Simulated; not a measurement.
# GeHCl3 (SMILES [Cl][GeH]([Cl])[Cl]) at BHLYP/cc-pVDZ

Aim: the electronic atomisation energy of GeHCl3 at BHLYP/cc-pVDZ, from 4 runs. 

The calculation is run with an electronic-structure code.

61 further runs of the same task are left out: 12 that didn't finish, 49 set aside as unsound or not needed. Runs told in other sessions of the task aren't counted.

**1. The molecule**

The species is GeHCl3 (5 atoms), meant as a singlet with charge 0. As SMILES, `[Cl][GeH]([Cl])[Cl]`. The coordinates come from a PBE0-D4/def2-TZVP relaxation.

Bond lengths: Cl1–Ge2 2.126 Å, Ge2–Cl3 2.126 Å, Ge2–Cl4 2.126 Å, Ge2–H5 1.525 Å. Angles: Cl1–Ge2–Cl3 108.5°, Cl1–Ge2–Cl4 108.5°, Cl3–Ge2–Cl4 108.5°, Cl1–Ge2–H5 110.4°, Cl3–Ge2–H5 110.5°, Cl4–Ge2–H5 110.5°.

**2. The energy at BHLYP/cc-pVDZ**

The input, in.yaml:

```yaml
crystal:
  periodic: [false, false, false]
  atoms:
    - symbol: Cl
      position_ang: [-1.177700, -0.012800, 1.700700]
    - symbol: Ge
      position_ang: [0.102400, 0.090600, 0.006200]
    - symbol: Cl
      position_ang: [1.117900, -1.767600, -0.185300]
    - symbol: Cl
      position_ang: [-1.095100, 0.385600, -1.725800]
    - symbol: H
      position_ang: [1.102600, 1.230700, 0.163000]
basis:
  gaussian:
    orbitals: cc-pVDZ
accuracy: high
output: {orbitals: {seedname: orbitals}}
hamiltonian:
  xc: {name: BHLYP}
```

Run with:

```console
$ dft run in.yaml --threads 1 --pin off --max-ram 3480MiB --events-out events.jsonl --progress --plain --runs-dir runs
```

Standard output:

```text
Warning: RAYON_NUM_THREADS=1 ignored (pool sized by the plan → 1); use --threads N
Functional definition: BHLYP
  name "BHLYP"
  parameter a = 0.5
  exchange = (1 - a)*b88_x + a*exact_x
  correlation = lyp_c
1925 factors; integrals over basis functions are off by at most 4.6e-9 eV
mean field evaluation 1: about -94103.6566 eV, gradient 2.0e1 eV
mean field evaluation 2: about -94103.8041 eV, gradient 1.9e1 eV
mean field evaluation 4: about -94104.7648 eV, gradient 1.1e0 eV
mean field evaluation 8: about -94104.9701 eV, gradient 9.3e-2 eV
mean field evaluation 16: about -94104.9701 eV, gradient 2.6e-6 eV
mean field -94104.97013982 eV, -3458.2938659985 hartree, gradient 3.9e-8 eV, S^2 0.000000; 0 other end points of the search recorded, 0 dependent functions left out
reference -94104.97016666 eV, -3458.2938669850 hartree; 42, 42 occupied and 44, 44 virtual orbitals, 1925 factors
Total energy: -94104.97016666 eV, -3458.2938669850 hartree
```

Wall time 23 s (1 thread of Arm Neoverse N1, shared host); peak memory 0.36 GiB.

**3. The Cl atom, same level**

The input, molecule.yaml:

```yaml
crystal:
  periodic: [false, false, false]
  atoms:
    - {symbol: Cl, position_ang: [0.000000, 0.000000, 0.000000]}
basis:
  gaussian:
    orbitals: cc-pVDZ
magnetization:
  spin_polarized: true
  initial_magnetization: 1
accuracy: high
hamiltonian:
  xc: {name: BHLYP}
```

Run the same way, it converges to -460.14991 Eh (log not shown).

**4. The Ge atom at the same level**

The input, job.yaml:

```yaml
crystal:
  periodic: [false, false, false]
  atoms:
    - {symbol: Ge, position_ang: [0.000000, 0.000000, 0.000000]}
basis:
  gaussian:
    orbitals: cc-pVDZ
magnetization:
  spin_polarized: true
  initial_magnetization: 2
hamiltonian:
  xc: {name: BHLYP}
accuracy: high
```

Run the same way, it converges to -2076.87654 Eh (log not shown).

**5. The H atom**

The input, molecule.yaml:

```yaml
crystal:
  periodic: [false, false, false]
  atoms:
    - {symbol: H, position_ang: [0.000000, 0.000000, 0.000000]}
basis:
  gaussian:
    orbitals: cc-pVDZ
magnetization:
  spin_polarized: true
  initial_magnetization: 1
hamiltonian:
  xc: {name: BHLYP}
accuracy: high
```

Run the same way, it converges to -0.49784 Eh (log not shown).

**6. What came out**

Level: BHLYP/cc-pVDZ.

```
                     quantity           value
       molecule: total energy  -3458.29387 Eh
        molecule: HOMO energy       -10.58 eV
        molecule: LUMO energy        -0.29 eV
      molecule: HOMO–LUMO gap        10.29 eV
        Cl atom: total energy   -460.14991 Eh
                Cl atom: ⟨S²⟩           0.753
        Ge atom: total energy  -2076.87654 Eh
                Ge atom: ⟨S²⟩           2.003
         H atom: total energy     -0.49784 Eh
                 H atom: ⟨S²⟩           0.750
electronic atomisation energy       12.783 eV
```

What this shows: Taking the molecule apart into free atoms costs 12.78 eV (295 kcal/mol), before zero-point energy and without spin-orbit coupling.
